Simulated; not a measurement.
**ScGa3: LAPW beside PAW**

Does the method matter for ScGa3? The same cell, functional and mesh are run with all-electron LAPW, PAW on the default files and datasets made for this crystal.

Method: DFT PBE, scalar-relativistic.

### 1 The starting structure

The structure is cubic, space group Pm-3m (No. 221). The conventional cell has a = 4.095 Å, b = 4.095 Å, c = 4.095 Å, α = 90.00°, β = 90.00°, γ = 90.00°. Sc (site symmetry m-3m) is surrounded by 12 Ga at 2.90 Å. Ga (site symmetry 4/mmm) has 4 Sc at 2.90 Å and 8 Ga at 2.90 Å as nearest neighbours.

Structure file:

```
Sc Ga
1.0
     4.09500    0.00000    0.00000
     0.00000    4.09500    0.00000
     0.00000    0.00000    4.09500
Sc Ga
1 3
Cartesian
  0.0000 0.0000 0.0000
  0.0000 2.0475 2.0475
  2.0475 0.0000 2.0475
  2.0475 2.0475 0.0000
```

The cell is a deposited one (Crystallography Open Database entry 1523115); the temperature and pressure of the measurement aren't taken into account, and nothing was relaxed.

Atoms are numbered in the order of the input: Sc1, Ga2, Ga3, Ga4.

### 2 All-electron LAPW

Input file input.yaml:

```yaml
crystal:
  lattice:
    - [4.095, 0.0, 0.0]
    - [0.0, 4.095, 0.0]
    - [0.0, 0.0, 4.095]
  atoms:
    - { symbol: Sc, position: [0.0, 0.0, 0.0] }
    - { symbol: Ga, position: [0.0, 0.5, 0.5] }
    - { symbol: Ga, position: [0.5, 0.0, 0.5] }
    - { symbol: Ga, position: [0.5, 0.5, 0.0] }
kpoints:
  mp_grid: { grid: [10, 10, 10] }
  band_path:
    path:
      - [0.0, 0.0, 0.0]
      - [0.0, 0.5, 0.0]
      - [0.5, 0.5, 0.0]
      - [0.0, 0.0, 0.0]
      - [0.5, 0.5, 0.5]
      - [0.0, 0.5, 0.0]
      - [0.5, 0.5, 0.5]
      - [0.5, 0.5, 0.0]
    npoints: 8
scf:
  occupations: { method: fermi_dirac, width: 0.05 }
hamiltonian:
  xc: pbe
  pseudopotentials: { kind: all_electron, lapw: { basis_error: 0.0005 } }
output:
  forces: true
  stress: true
  eigenvalues: true
  populations: true
  dos: { projected: true, de: 0.2, e_range: [-14, 8] }
```

### 3 PAW on the default files

Edit input.yaml of step 2 so:

```diff
@@ -27,3 +27,3 @@
   xc: pbe
-  pseudopotentials: { kind: all_electron, lapw: { basis_error: 0.0005 } }
+  pseudopotentials: { kind: paw }
 output:
@@ -32,3 +32,5 @@
   eigenvalues: true
+  efg: { contact_densities: true }
   populations: true
+  bader: true
   dos: { projected: true, de: 0.2, e_range: [-14, 8] }
```

### 4 Datasets made for this crystal

Edit input.yaml of step 3 so:

```diff
@@ -27,3 +27,3 @@
   xc: pbe
-  pseudopotentials: { kind: paw }
+  pseudopotentials: { kind: all_electron, datasets: crystal }
 output:
@@ -33,4 +33 @@
   efg: { contact_densities: true }
-  populations: true
-  bader: true
-  dos: { projected: true, de: 0.2, e_range: [-14, 8] }
```

(Steps that only read results are left out.)

**Question.** What will these runs give? Wanted: pressure; gap; Bader charges.

The runs gave:

| quantity | value |
| --- | --- |
| pressure | LAPW 1.42, PAW 1.40, crystal datasets 1.42 GPa |
| gap (LAPW) | none |
| Bader charges (PAW) | Sc1 +1.31, Ga2 -0.44 e |

At this geometry the cell is under compression of 1.4 GPa, so it would expand if let go. There is no gap at this level; the crystal is a metal here. Within 0.3 eV of the Fermi level the largest projected share is Ga 4p (43 %). The projection holds only the free atom's occupied shells (Sc 4s, Sc 3d, Ga 4s, Ga 4p in this range). The field gradient at Ga2, the largest by crystal datasets, is 6.39 by PAW and 6.38 by crystal datasets (10²¹ V/m²), within 5 %. PAW lies -0.02 GPa from LAPW in pressure. The price, with the outputs that each input asks for: 48 s for LAPW against 22 s for PAW, about 2.1 to one.

Run times: 3 timed runs behind this (inputs of 4 atoms) took 22 to 48 s of wall time each, on one thread (processor not recorded). The program was a development build.
